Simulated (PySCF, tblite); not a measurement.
# C₆H₄FO+: diradical character, part 3 of 4

tblite 0.8.0 and PySCF 2.14.0. Atoms count from 0. The steps go on from the part before.

## 12. Diradical character: CASSCF and SC-NEVPT2/def2-SVP (6,6) in dimethylsulfoxide, geometry of multiplicity 3

The job: settings as JSON, then the geometry in Å.

```
{"job": {"kind": "cas", "basis": "def2-SVP", "active": "natural", "max": 8, "orbitals": "low", "solvent": "dimethylsulfoxide"}, "charge": 1, "high_spin_multiplicity": 3}
O     -2.260567    -1.491938    -0.008495
C     -1.231012    -0.804761    -0.005548
C      0.080299    -1.413770    -0.009064
C      1.252444    -0.576594    -0.007448
F      2.394245    -1.158185    -0.009398
C      1.187524     0.827444    -0.002587
C     -0.066449     1.418998     0.000644
C     -1.262699     0.648697    -0.001216
H      0.181090    -2.503929    -0.013057
H      2.112572     1.408544    -0.001140
H     -0.141448     2.510666     0.004881
H     -2.243602     1.133356     0.000373
```

With the program's defaults for keys left out, this is: CASSCF and SC-NEVPT2/def2-SVP spin states, IEF-PCM dimethylsulfoxide.

The log of the run:

```text
start orbitals: natural orbitals of the high-spin HF determinant (converged)
active space: 6 electrons in 6 orbitals, 25 closed; orbitals optimised for multiplicities 1
macro   0  E = -403.3325270402  dE =  0.000e+00  |g| = 3.418e-01
macro   1  E = -403.3449740379  dE = -1.245e-02  |g| = 1.136e-01
macro   2  E = -403.3471505567  dE = -2.177e-03  |g| = 4.174e-02
macro   3  E = -403.3482062822  dE = -1.056e-03  |g| = 3.172e-02
macro   4  E = -403.3491145767  dE = -9.083e-04  |g| = 3.504e-02
macro   5  E = -403.3495376819  dE = -4.231e-04  |g| = 2.366e-02
macro   6  E = -403.3496600150  dE = -1.223e-04  |g| = 1.037e-02
macro   7  E = -403.3497004957  dE = -4.048e-05  |g| = 4.220e-03
macro   8  E = -403.3497081321  dE = -7.636e-06  |g| = 2.300e-03
macro   9  E = -403.3497114842  dE = -3.352e-06  |g| = 1.266e-03
macro  10  E = -403.3497122039  dE = -7.197e-07  |g| = 1.002e-03
macro  11  E = -403.3497124017  dE = -1.978e-07  |g| = 4.406e-04
macro  12  E = -403.3497124260  dE = -2.426e-08  |g| = 1.421e-04
CASSCF converged, mean energy = -403.3497124260
2S+1 = 3  root 0  E(CAS) = -403.30074549  E(NEVPT2) = -404.32905310  occupations 1.920 1.904 1.028 0.982 0.090 0.075
2S+1 = 3  root 1  E(CAS) = -403.23609314  E(NEVPT2) = -404.24748546  occupations 1.905 1.700 1.191 0.821 0.291 0.091
2S+1 = 1  root 0  E(CAS) = -403.34971243  E(NEVPT2) = -404.35779719  occupations 1.927 1.872 1.819 0.226 0.089 0.067
2S+1 = 1  root 1  E(CAS) = -403.22727806  E(NEVPT2) = -404.29228769  occupations 1.956 1.930 1.057 0.947 0.061 0.049
2S+1 = 1  root 2  E(CAS) = -403.19421860  E(NEVPT2) = -404.22963430  occupations 1.896 1.606 1.130 0.985 0.289 0.095
D(spin-spin) = -0.1118 cm-1, E/D = 0.127
D(spin-orbit) = -0.0000 cm-1, D(total) = -0.1118 cm-1, E/D = 0.127
```

Run time: 20 s. Hardware: 1 thread of Arm Neoverse N1, shared host; peak memory 0.51 GiB.

The solvent's field is frozen at that of the high-spin determinant; only differences between these total energies have meaning.

J and the spin gap of this run are not to be taken as properties: the orbitals were optimised for multiplicity 1 alone, so the other state lies too high.

## 13. Diradical character: CASSCF and SC-NEVPT2/def2-SVP (2,2), geometry of multiplicity 1

The job: settings as JSON, then the geometry in Å.

```
{"job": {"kind": "cas", "basis": "def2-SVP", "active": "magnetic"}, "charge": 1, "high_spin_multiplicity": 3}
O     -2.196765    -1.459503    -0.011245
C     -1.187539    -0.793637    -0.007555
C      0.150067    -1.434100    -0.009290
C      1.253701    -0.635473    -0.006277
F      2.463085    -1.118712    -0.007695
C      1.117197     0.783690    -0.001500
C     -0.133196     1.446062     0.001003
C     -1.275871     0.698591    -0.001623
H      0.206606    -2.526451    -0.013191
H      2.045420     1.368728     0.000288
H     -0.159366     2.538056     0.004933
H     -2.280942     1.131276     0.000098
```

With the program's defaults for keys left out, this is: CASSCF and SC-NEVPT2/def2-SVP spin states, gas phase.

The log of the run:

```text
start orbitals: natural orbitals of the high-spin HF determinant (converged)
active space: 2 electrons in 2 orbitals, 27 closed; orbitals optimised for multiplicities 3 1
macro   0  E = -403.1271204390  dE =  0.000e+00  |g| = 3.583e-01
macro   1  E = -403.1495324339  dE = -2.241e-02  |g| = 3.017e-01
macro   2  E = -403.1590035188  dE = -9.471e-03  |g| = 8.949e-02
macro   3  E = -403.1609191850  dE = -1.916e-03  |g| = 5.460e-02
macro   4  E = -403.1616943377  dE = -7.752e-04  |g| = 2.502e-02
macro   5  E = -403.1619146374  dE = -2.203e-04  |g| = 1.294e-02
macro   6  E = -403.1619599641  dE = -4.533e-05  |g| = 7.021e-03
macro   7  E = -403.1619744024  dE = -1.444e-05  |g| = 3.576e-03
macro   8  E = -403.1619811222  dE = -6.720e-06  |g| = 3.181e-03
macro   9  E = -403.1619898934  dE = -8.771e-06  |g| = 4.047e-03
macro  10  E = -403.1619995884  dE = -9.695e-06  |g| = 4.749e-03
macro  11  E = -403.1620135376  dE = -1.395e-05  |g| = 4.769e-03
macro  12  E = -403.1620253474  dE = -1.181e-05  |g| = 4.162e-03
macro  13  E = -403.1620321694  dE = -6.822e-06  |g| = 2.557e-03
macro  14  E = -403.1620339317  dE = -1.762e-06  |g| = 1.289e-03
macro  15  E = -403.1620342073  dE = -2.756e-07  |g| = 6.048e-04
macro  16  E = -403.1620342754  dE = -6.813e-08  |g| = 3.133e-04
macro  17  E = -403.1620342842  dE = -8.774e-09  |g| = 1.089e-04
CASSCF converged, mean energy = -403.1620342842
2S+1 = 3  root 0  E(CAS) = -403.13790159  E(NEVPT2) = -404.22409200  occupations 1.000 1.000
2S+1 = 1  root 0  E(CAS) = -403.18616698  E(NEVPT2) = -404.28306117  occupations 1.878 0.122
2S+1 = 1  root 1  E(CAS) = -403.00254853  E(NEVPT2) = -404.21783032  occupations 1.249 0.751
2S+1 = 1  root 2  E(CAS) = -402.89609618  E(NEVPT2) = -404.13867172  occupations 1.895 0.105
D(spin-spin) = -0.0968 cm-1, E/D = 0.224
D(spin-orbit) = 0.0000 cm-1, D(total) = -0.0968 cm-1, E/D = 0.224
```

It took 17 s on 1 thread of Arm Neoverse N1, shared host; peak memory 0.51 GiB.

In short:

```tsv
quantity	value
low less high spin (NEVPT2)	-37.0 kcal/mol
diradical index y0	0.12
zero-field D	-0.097 cm⁻¹
```

## 14. Diradical character: CASSCF and SC-NEVPT2/def2-SVP (6,6), geometry of multiplicity 1

The job, as its differences from that of step 13:

```diff
@@ -1,2 +1,2 @@
-{"job": {"kind": "cas", "basis": "def2-SVP", "active": "magnetic"}, "charge": 1, "high_spin_multiplicity": 3}
+{"job": {"kind": "cas", "basis": "def2-SVP", "active": "natural", "max": 8}, "charge": 1, "high_spin_multiplicity": 3}
 O     -2.196765    -1.459503    -0.011245
```

With the program's defaults for keys left out, this is: CASSCF and SC-NEVPT2/def2-SVP spin states, gas phase.

The log of the run:

```text
start orbitals: natural orbitals of the high-spin HF determinant (converged)
active space: 6 electrons in 6 orbitals, 25 closed; orbitals optimised for multiplicities 3 1
macro   0  E = -403.2295729963  dE =  0.000e+00  |g| = 2.065e-01
macro   1  E = -403.2342975850  dE = -4.725e-03  |g| = 7.217e-02
macro   2  E = -403.2350001753  dE = -7.026e-04  |g| = 1.914e-02
macro   3  E = -403.2351109848  dE = -1.108e-04  |g| = 9.174e-03
macro   4  E = -403.2351502384  dE = -3.925e-05  |g| = 6.295e-03
macro   5  E = -403.2351741629  dE = -2.392e-05  |g| = 4.743e-03
macro   6  E = -403.2351875186  dE = -1.336e-05  |g| = 3.581e-03
macro   7  E = -403.2351920371  dE = -4.519e-06  |g| = 1.951e-03
macro   8  E = -403.2351927358  dE = -6.987e-07  |g| = 8.392e-04
macro   9  E = -403.2351928112  dE = -7.533e-08  |g| = 3.545e-04
macro  10  E = -403.2351928213  dE = -1.017e-08  |g| = 6.135e-05
CASSCF converged, mean energy = -403.2351928213
2S+1 = 3  root 0  E(CAS) = -403.20918214  E(NEVPT2) = -404.22700528  occupations 1.931 1.900 1.016 0.990 0.097 0.065
2S+1 = 3  root 1  E(CAS) = -403.14071841  E(NEVPT2) = -404.16610602  occupations 1.909 1.832 1.106 0.906 0.156 0.091
2S+1 = 1  root 0  E(CAS) = -403.26120351  E(NEVPT2) = -404.28005980  occupations 1.939 1.886 1.858 0.186 0.068 0.064
2S+1 = 1  root 1  E(CAS) = -403.13136887  E(NEVPT2) = -404.19297695  occupations 1.960 1.895 1.244 0.767 0.091 0.043
2S+1 = 1  root 2  E(CAS) = -403.10033665  E(NEVPT2) = -404.12497608  occupations 1.900 1.639 1.123 1.016 0.227 0.095
D(spin-spin) = -0.0955 cm-1, E/D = 0.190
D(spin-orbit) = -0.0000 cm-1, D(total) = -0.0955 cm-1, E/D = 0.190
```

It took 11 s on 1 thread of Arm Neoverse N1, shared host; peak memory 0.36 GiB.

In short:

```tsv
quantity	value
J (CASSCF)	-5709 cm⁻¹
J (NEVPT2)	-5822 cm⁻¹
low less high spin (NEVPT2)	-33.3 kcal/mol
diradical index y0	0.19
zero-field D	-0.096 cm⁻¹
```

## 15. Diradical character: CASSCF and SC-NEVPT2/def2-SVP (4,4), geometry of multiplicity 1

The job, as its differences from that of step 14:

```diff
@@ -1,2 +1,2 @@
-{"job": {"kind": "cas", "basis": "def2-SVP", "active": "natural", "max": 8}, "charge": 1, "high_spin_multiplicity": 3}
+{"job": {"kind": "cas", "basis": "def2-SVP", "active": "natural", "max": 4, "thr": 0.006, "orbitals": "high"}, "charge": 1, "high_spin_multiplicity": 3}
 O     -2.196765    -1.459503    -0.011245
```

Method: CASSCF and SC-NEVPT2/def2-SVP spin states, gas phase.

The log of the run:

```text
start orbitals: natural orbitals of the high-spin HF determinant (converged)
active space: 4 electrons in 4 orbitals, 26 closed; orbitals optimised for multiplicities 3
macro   0  E = -403.1724428105  dE =  0.000e+00  |g| = 8.369e-02
macro   1  E = -403.1802335736  dE = -7.791e-03  |g| = 5.638e-02
macro   2  E = -403.1823116101  dE = -2.078e-03  |g| = 5.406e-02
macro   3  E = -403.1838937696  dE = -1.582e-03  |g| = 2.574e-02
macro   4  E = -403.1843330887  dE = -4.393e-04  |g| = 2.086e-02
macro   5  E = -403.1858809934  dE = -1.548e-03  |g| = 4.290e-02
macro   6  E = -403.1862569601  dE = -3.760e-04  |g| = 2.866e-02
macro   7  E = -403.1865598695  dE = -3.029e-04  |g| = 1.328e-02
macro   8  E = -403.1865875137  dE = -2.764e-05  |g| = 6.817e-03
macro   9  E = -403.1865999371  dE = -1.242e-05  |g| = 4.400e-03
macro  10  E = -403.1866029192  dE = -2.982e-06  |g| = 1.693e-03
macro  11  E = -403.1866036160  dE = -6.968e-07  |g| = 9.909e-04
macro  12  E = -403.1866038960  dE = -2.800e-07  |g| = 5.972e-04
macro  13  E = -403.1866039469  dE = -5.094e-08  |g| = 2.902e-04
CASSCF converged, mean energy = -403.1866039469
2S+1 = 3  root 0  E(CAS) = -403.18660395  E(NEVPT2) = -404.22236690  occupations 1.913 1.004 1.000 0.083
2S+1 = 3  root 1  E(CAS) = -403.03488645  E(NEVPT2) = -404.10366948  occupations 1.869 1.033 1.001 0.097
2S+1 = 1  root 0  E(CAS) = -403.20988517  E(NEVPT2) = -404.26173736  occupations 1.891 1.748 0.282 0.079
2S+1 = 1  root 1  E(CAS) = -403.08878149  E(NEVPT2) = -404.16903095  occupations 1.955 1.103 0.897 0.045
2S+1 = 1  root 2  E(CAS) = -402.96091626  E(NEVPT2) = -404.13835641  occupations 1.844 1.689 0.370 0.096
D(spin-spin) = 0.0522 cm-1, E/D = 0.108
D(spin-orbit) = 0.0000 cm-1, D(total) = 0.0522 cm-1, E/D = 0.108
```

It took 9.7 s on 1 thread of Arm Neoverse N1, shared host; peak memory 0.36 GiB.

J and the spin gap of this run are not to be taken as properties: the orbitals were optimised for multiplicity 3 alone, so the other state lies too high.

## 16. Diradical character: HF/def2-SVP, geometry of multiplicity 1

The job, as its differences from that of step 15:

```diff
@@ -1,2 +1,2 @@
-{"job": {"kind": "cas", "basis": "def2-SVP", "active": "natural", "max": 4, "thr": 0.006, "orbitals": "high"}, "charge": 1, "high_spin_multiplicity": 3}
+{"job": {"kind": "bs", "xc": "HF", "basis": "def2-SVP", "rks": true, "grid": 1}, "charge": 1, "high_spin_multiplicity": 3}
 O     -2.196765    -1.459503    -0.011245
```

Method: HF/def2-SVP high-spin, broken-symmetry and restricted single points, gas phase.

The log of the run:

```text
high-spin state, multiplicity 3
final grid: 111552 points
cycle   1  E = -402.7878318804  dE =  2.643e+00  |g| = 8.022e-01  |ddm| = 2.790e+00
cycle   2  E = -402.9605827699  dE = -1.728e-01  |g| = 6.772e-01  |ddm| = 1.652e+00
cycle   3  E = -403.1442704531  dE = -1.837e-01  |g| = 9.718e-02  |ddm| = 9.382e-01
cycle   4  E = -403.1553320311  dE = -1.106e-02  |g| = 5.371e-02  |ddm| = 1.783e-01
cycle   5  E = -403.1603228140  dE = -4.991e-03  |g| = 3.804e-02  |ddm| = 1.072e-01
cycle   6  E = -403.1649490040  dE = -4.626e-03  |g| = 3.210e-02  |ddm| = 9.949e-02
cycle   7  E = -403.1697697687  dE = -4.821e-03  |g| = 2.046e-02  |ddm| = 1.352e-01
cycle   8  E = -403.1721892971  dE = -2.420e-03  |g| = 1.129e-02  |ddm| = 1.029e-01
cycle   9  E = -403.1728145030  dE = -6.252e-04  |g| = 6.623e-03  |ddm| = 4.674e-02
cycle  10  E = -403.1730765004  dE = -2.620e-04  |g| = 5.011e-03  |ddm| = 3.059e-02
cycle  11  E = -403.1732357557  dE = -1.593e-04  |g| = 4.073e-03  |ddm| = 2.139e-02
cycle  12  E = -403.1734205770  dE = -1.848e-04  |g| = 3.354e-03  |ddm| = 3.053e-02
cycle  13  E = -403.1735448588  dE = -1.243e-04  |g| = 2.295e-03  |ddm| = 2.857e-02
cycle  14  E = -403.1736104167  dE = -6.556e-05  |g| = 1.403e-03  |ddm| = 2.646e-02
cycle  15  E = -403.1736250506  dE = -1.463e-05  |g| = 7.544e-04  |ddm| = 1.280e-02
cycle  16  E = -403.1736276585  dE = -2.608e-06  |g| = 4.352e-04  |ddm| = 5.365e-03
cycle  17  E = -403.1736283727  dE = -7.142e-07  |g| = 2.713e-04  |ddm| = 2.087e-03
cycle  18  E = -403.1736286688  dE = -2.961e-07  |g| = 1.025e-04  |ddm| = 2.438e-03
cycle  19  E = -403.1736286977  dE = -2.889e-08  |g| = 5.313e-05  |ddm| = 7.613e-04
cycle  20  E = -403.1736287064  dE = -8.670e-09  |g| = 2.445e-05  |ddm| = 4.276e-04
converged SCF energy = -403.1736287064

broken-symmetry state, M_S = 0, start: spins of the second site flipped
final grid: 51448 points
cycle   1  E = -403.1581245636  dE = -5.852e-02  |g| = 8.970e-02  |ddm| = 3.210e-01
cycle   2  E = -403.1754407464  dE = -1.732e-02  |g| = 5.045e-02  |ddm| = 1.799e-01
cycle   3  E = -403.1821129842  dE = -6.672e-03  |g| = 3.579e-02  |ddm| = 1.140e-01
cycle   4  E = -403.1856242090  dE = -3.511e-03  |g| = 2.017e-02  |ddm| = 1.004e-01
cycle   5  E = -403.1869277298  dE = -1.304e-03  |g| = 1.484e-02  |ddm| = 6.009e-02
cycle   6  E = -403.1879126551  dE = -9.849e-04  |g| = 1.056e-02  |ddm| = 6.290e-02
cycle   7  E = -403.1884256877  dE = -5.130e-04  |g| = 9.458e-03  |ddm| = 3.616e-02
cycle   8  E = -403.1887879528  dE = -3.623e-04  |g| = 9.401e-03  |ddm| = 2.361e-02
cycle   9  E = -403.1893135342  dE = -5.256e-04  |g| = 9.141e-03  |ddm| = 3.508e-02
cycle  10  E = -403.1906910944  dE = -1.378e-03  |g| = 5.839e-03  |ddm| = 1.131e-01
cycle  11  E = -403.1910624967  dE = -3.714e-04  |g| = 2.914e-03  |ddm| = 5.930e-02
cycle  12  E = -403.1911016496  dE = -3.915e-05  |g| = 1.850e-03  |ddm| = 1.159e-02
cycle  13  E = -403.1911241612  dE = -2.251e-05  |g| = 1.186e-03  |ddm| = 1.175e-02
cycle  14  E = -403.1911350845  dE = -1.092e-05  |g| = 8.922e-04  |ddm| = 6.610e-03
cycle  15  E = -403.1911391699  dE = -4.085e-06  |g| = 8.052e-04  |ddm| = 6.322e-03
cycle  16  E = -403.1911469840  dE = -7.814e-06  |g| = 4.613e-04  |ddm| = 1.170e-02
cycle  17  E = -403.1911486387  dE = -1.655e-06  |g| = 2.305e-04  |ddm| = 4.221e-03
cycle  18  E = -403.1911490322  dE = -3.935e-07  |g| = 1.371e-04  |ddm| = 2.074e-03
cycle  19  E = -403.1911491358  dE = -1.036e-07  |g| = 6.293e-05  |ddm| = 1.072e-03
cycle  20  E = -403.1911491527  dE = -1.685e-08  |g| = 3.768e-05  |ddm| = 3.107e-04
cycle  21  E = -403.1911491586  dE = -5.906e-09  |g| = 1.665e-05  |ddm| = 2.858e-04
converged SCF energy = -403.1911491586

<S^2> high spin = 2.3128, broken symmetry = 0.8228
E(HS) - E(BS) = 3845.29 cm-1
J_noodleman = -3845.29 cm-1
J_unprojected = -1922.65 cm-1
J_yamaguchi = -2580.85 cm-1

restricted closed-shell singlet
final grid: 51448 points
cycle   1  E = -403.1447581104  dE = -6.119e-02  |g| = 2.914e-01  |ddm| = 8.676e-01
cycle   2  E = -403.1638005092  dE = -1.904e-02  |g| = 1.640e-01  |ddm| = 4.773e-01
cycle   3  E = -403.1731638454  dE = -9.363e-03  |g| = 5.369e-02  |ddm| = 1.814e-01
cycle   4  E = -403.1756807668  dE = -2.517e-03  |g| = 3.185e-02  |ddm| = 1.074e-01
cycle   5  E = -403.1770845760  dE = -1.404e-03  |g| = 1.171e-02  |ddm| = 1.175e-01
cycle   6  E = -403.1772733995  dE = -1.888e-04  |g| = 7.820e-03  |ddm| = 3.737e-02
cycle   7  E = -403.1773537358  dE = -8.034e-05  |g| = 2.707e-03  |ddm| = 3.100e-02
cycle   8  E = -403.1773677684  dE = -1.403e-05  |g| = 1.012e-03  |ddm| = 1.484e-02
cycle   9  E = -403.1773688332  dE = -1.065e-06  |g| = 4.473e-04  |ddm| = 2.855e-03
cycle  10  E = -403.1773691418  dE = -3.086e-07  |g| = 1.711e-04  |ddm| = 2.063e-03
cycle  11  E = -403.1773691697  dE = -2.791e-08  |g| = 4.700e-05  |ddm| = 6.395e-04
cycle  12  E = -403.1773691717  dE = -1.906e-09  |g| = 2.222e-05  |ddm| = 2.039e-04
converged SCF energy = -403.1773691717
```

Wall time 11 s (1 thread of Arm Neoverse N1, shared host); peak memory 0.37 GiB.

The high-spin determinant is itself spin-contaminated (⟨S²⟩ 2.31 against 2.00), which the projection doesn't allow for.

In short:

```tsv
quantity	value
J (Yamaguchi)	-2581 cm⁻¹
low less high spin, projected	-17.1 kcal/mol
closed shell less high spin (no spin gap: the broken-symmetry state lies far lower)	-2.3 kcal/mol
```

## 17. Diradical character: BHandHLYP/def2-SVP, geometry of multiplicity 1

The job, as its differences from that of step 16:

```diff
@@ -1,2 +1,2 @@
-{"job": {"kind": "bs", "xc": "HF", "basis": "def2-SVP", "rks": true, "grid": 1}, "charge": 1, "high_spin_multiplicity": 3}
+{"job": {"kind": "bs", "xc": "BHandHLYP", "basis": "def2-SVP", "rks": true, "grid": 1}, "charge": 1, "high_spin_multiplicity": 3}
 O     -2.196765    -1.459503    -0.011245
```

Method: BHandHLYP/def2-SVP high-spin, broken-symmetry and restricted single points, gas phase.

The log of the run:

```text
high-spin state, multiplicity 3
final grid: 51448 points
cycle   1  E = -405.1769287487  dE = -2.068e-02  |g| = 6.599e-02  |ddm| = 6.791e-01
cycle   2  E = -405.1799955231  dE = -3.067e-03  |g| = 5.383e-02  |ddm| = 1.300e-01
cycle   3  E = -405.1817416927  dE = -1.746e-03  |g| = 2.226e-02  |ddm| = 6.380e-02
cycle   4  E = -405.1825578999  dE = -8.162e-04  |g| = 1.297e-02  |ddm| = 4.042e-02
cycle   5  E = -405.1831852688  dE = -6.274e-04  |g| = 4.900e-03  |ddm| = 5.828e-02
cycle   6  E = -405.1832918651  dE = -1.066e-04  |g| = 4.136e-03  |ddm| = 1.923e-02
cycle   7  E = -405.1833463878  dE = -5.452e-05  |g| = 1.966e-03  |ddm| = 1.519e-02
cycle   8  E = -405.1833783879  dE = -3.200e-05  |g| = 1.338e-03  |ddm| = 1.355e-02
cycle   9  E = -405.1833909268  dE = -1.254e-05  |g| = 6.421e-04  |ddm| = 1.085e-02
cycle  10  E = -405.1833928058  dE = -1.879e-06  |g| = 4.657e-04  |ddm| = 2.930e-03
cycle  11  E = -405.1833937560  dE = -9.501e-07  |g| = 2.191e-04  |ddm| = 2.890e-03
cycle  12  E = -405.1833939759  dE = -2.199e-07  |g| = 1.411e-04  |ddm| = 1.030e-03
cycle  13  E = -405.1833940591  dE = -8.326e-08  |g| = 6.029e-05  |ddm| = 9.932e-04
cycle  14  E = -405.1833940684  dE = -9.340e-09  |g| = 3.385e-05  |ddm| = 2.385e-04
converged SCF energy = -405.1833940684

broken-symmetry state, M_S = 0, start: spins of the second site flipped
final grid: 51448 points
cycle   1  E = -405.1979935926  dE = -4.028e-02  |g| = 9.016e-02  |ddm| = 3.685e-01
cycle   2  E = -405.2062400946  dE = -8.247e-03  |g| = 8.574e-02  |ddm| = 2.606e-01
cycle   3  E = -405.2110605288  dE = -4.820e-03  |g| = 3.599e-02  |ddm| = 1.228e-01
cycle   4  E = -405.2132701434  dE = -2.210e-03  |g| = 2.257e-02  |ddm| = 8.107e-02
cycle   5  E = -405.2146235753  dE = -1.353e-03  |g| = 1.044e-02  |ddm| = 7.419e-02
cycle   6  E = -405.2153469134  dE = -7.233e-04  |g| = 8.262e-03  |ddm| = 6.068e-02
cycle   7  E = -405.2157284557  dE = -3.815e-04  |g| = 5.072e-03  |ddm| = 4.740e-02
cycle   8  E = -405.2159939684  dE = -2.655e-04  |g| = 3.038e-03  |ddm| = 5.304e-02
cycle   9  E = -405.2160685793  dE = -7.461e-05  |g| = 1.921e-03  |ddm| = 2.314e-02
cycle  10  E = -405.2161187976  dE = -5.022e-05  |g| = 1.385e-03  |ddm| = 2.413e-02
cycle  11  E = -405.2161355647  dE = -1.677e-05  |g| = 1.019e-03  |ddm| = 1.250e-02
cycle  12  E = -405.2161461368  dE = -1.057e-05  |g| = 7.926e-04  |ddm| = 1.144e-02
cycle  13  E = -405.2161524429  dE = -6.306e-06  |g| = 5.593e-04  |ddm| = 1.106e-02
cycle  14  E = -405.2161537906  dE = -1.348e-06  |g| = 2.972e-04  |ddm| = 4.962e-03
cycle  15  E = -405.2161541120  dE = -3.214e-07  |g| = 2.047e-04  |ddm| = 1.225e-03
cycle  16  E = -405.2161542714  dE = -1.594e-07  |g| = 1.773e-04  |ddm| = 6.695e-04
cycle  17  E = -405.2161544814  dE = -2.100e-07  |g| = 1.490e-04  |ddm| = 9.387e-04
cycle  18  E = -405.2161546728  dE = -1.913e-07  |g| = 1.242e-04  |ddm| = 9.224e-04
cycle  19  E = -405.2161548420  dE = -1.692e-07  |g| = 1.022e-04  |ddm| = 9.426e-04
cycle  20  E = -405.2161550326  dE = -1.906e-07  |g| = 8.171e-05  |ddm| = 1.459e-03
cycle  21  E = -405.2161550979  dE = -6.526e-08  |g| = 6.547e-05  |ddm| = 8.727e-04
cycle  22  E = -405.2161551293  dE = -3.142e-08  |g| = 5.008e-05  |ddm| = 4.840e-04
cycle  23  E = -405.2161551528  dE = -2.355e-08  |g| = 4.543e-05  |ddm| = 3.845e-04
cycle  24  E = -405.2161551792  dE = -2.634e-08  |g| = 4.003e-05  |ddm| = 4.052e-04
cycle  25  E = -405.2161552191  dE = -3.997e-08  |g| = 3.078e-05  |ddm| = 7.946e-04
cycle  26  E = -405.2161552308  dE = -1.163e-08  |g| = 2.210e-05  |ddm| = 3.088e-04
cycle  27  E = -405.2161552492  dE = -1.844e-08  |g| = 1.354e-05  |ddm| = 8.222e-04
cycle  28  E = -405.2161552501  dE = -9.134e-10  |g| = 1.092e-05  |ddm| = 8.349e-05
converged SCF energy = -405.2161552501

<S^2> high spin = 2.0663, broken symmetry = 0.1293
E(HS) - E(BS) = 7190.25 cm-1
J_noodleman = -7190.25 cm-1
J_unprojected = -3595.12 cm-1
J_yamaguchi = -3712.24 cm-1

restricted closed-shell singlet
final grid: 51448 points
cycle   1  E = -405.1555645421  dE =  1.466e-02  |g| = 5.059e-01  |ddm| = 1.004e+00
cycle   2  E = -405.0916832977  dE =  6.388e-02  |g| = 7.439e-01  |ddm| = 1.346e+00
cycle   3  E = -405.2142338471  dE = -1.226e-01  |g| = 8.606e-02  |ddm| = 8.373e-01
cycle   4  E = -405.2158006422  dE = -1.567e-03  |g| = 1.693e-02  |ddm| = 9.078e-02
cycle   5  E = -405.2159140283  dE = -1.134e-04  |g| = 1.083e-02  |ddm| = 3.398e-02
cycle   6  E = -405.2159537464  dE = -3.972e-05  |g| = 3.627e-03  |ddm| = 1.622e-02
cycle   7  E = -405.2159590618  dE = -5.315e-06  |g| = 1.447e-03  |ddm| = 7.347e-03
cycle   8  E = -405.2159596755  dE = -6.137e-07  |g| = 3.022e-04  |ddm| = 2.234e-03
cycle   9  E = -405.2159597137  dE = -3.820e-08  |g| = 1.895e-04  |ddm| = 5.216e-04
cycle  10  E = -405.2159597258  dE = -1.211e-08  |g| = 8.703e-05  |ddm| = 2.999e-04
cycle  11  E = -405.2159597299  dE = -4.042e-09  |g| = 2.802e-05  |ddm| = 2.578e-04
converged SCF energy = -405.2159597299
```

Run time: 43 s. Hardware: 1 thread of Arm Neoverse N1, shared host; peak memory 0.51 GiB.

J and the spin gap of this run are not to be taken as properties: the broken-symmetry state has ⟨S²⟩ 0.13 where antiparallel sites give about 1.0, so the electrons meant to stay apart are largely paired.

Key values:

```tsv
quantity	value
closed shell less high spin	-20.4 kcal/mol
```

(Part 3 of 4 ends here.)
